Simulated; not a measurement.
This script makes an atomisation energy of CH3Al2I, SMILES [I][Al]1[CH2][AlH]1 with the DFT code, driven from Python.

`tae_ch3al2i.py`
```python
# -*- coding: utf-8 -*-
"""Atomisation energy of CH3Al2I at the given geometry."""

from collections import Counter

import dft as az


def energy(molecule, charge=0, unpaired=0):
    calc = (
        molecule.calculation()
        .basis(gaussian="def2-TZVP")
        .functional("pbe0")
    )
    if charge:
        calc = calc.charge(charge)
    if unpaired:
        calc = calc.spin("collinear", total=unpaired)
    report = calc.run().report
    if report["published_state_doubts"]:
        print("  doubts:", report["published_state_doubts"])
    return report["free_energy_ev"]

system = (
    az.Crystal.molecule()
    .atom("I", [-2.4696, -2.7716, 1.0799])
    .atom("Al", [-0.8524, -0.9122, 0.3035])
    .atom("C", [0.5166, 0.4608, 0.605])
    .atom("Al", [0.4179, 0.5778, -1.3545])
    .atom("H", [0.201, 1.3497, 1.1508])
    .atom("H", [1.5235, 0.0677, 0.9575])
    .atom("H", [0.7243, 1.1599, -2.7879])
)

# unpaired electrons of the ground-state atoms
unpaired = {"I": 1, "Al": 1, "C": 2, "H": 1}
counts = Counter(site.symbol for site in system.cartesian_sites)
atom_energy = {s: energy(az.Crystal.molecule().atom(s, (0, 0, 0)), 0, unpaired[s]) for s in counts}
whole = energy(system, 0, 0)
for s, e in atom_energy.items():
    print(f"{s:2s} x{counts[s]}  {e:14.5f} eV")
print(f"CH3Al2I: {whole:.5f} eV")
split = sum(counts[s] * e for s, e in atom_energy.items()) - whole
print(f"atomisation energy (no zero-point term): {23.060548 * split:.1f} kcal/mol, {split / sum(counts.values()):.3f} eV an atom")
```

What does it cost to take this molecule apart into atoms?

457.0 kcal/mol from the electronic energies, without the zero-point term.

The run itself:

`python tae_ch3al2i.py` gives:
```text
I  x1     -8100.64253 eV
Al x2     -6591.92952 eV
C  x1     -1028.73662 eV
H  x3       -13.63389 eV
CH3Al2I: -22373.95907 eV
atomisation energy (no zero-point term): 457.0 kcal/mol, 2.831 eV an atom
```

Total energies depend on the basis set; only differences at equal settings carry meaning. The geometry is a force-field or estimated start, not a minimum of this method, and the basis set is short of its limit. All parts are taken at fixed geometry, without zero-point energy. def2 sets replace the cores of elements past krypton by effective core potentials. The spin-orbit lowering of heavy atoms is left out. Wall time of the script: 12 s on 1 thread of Arm Neoverse N1 (shared host), peak memory 0.4 GiB.
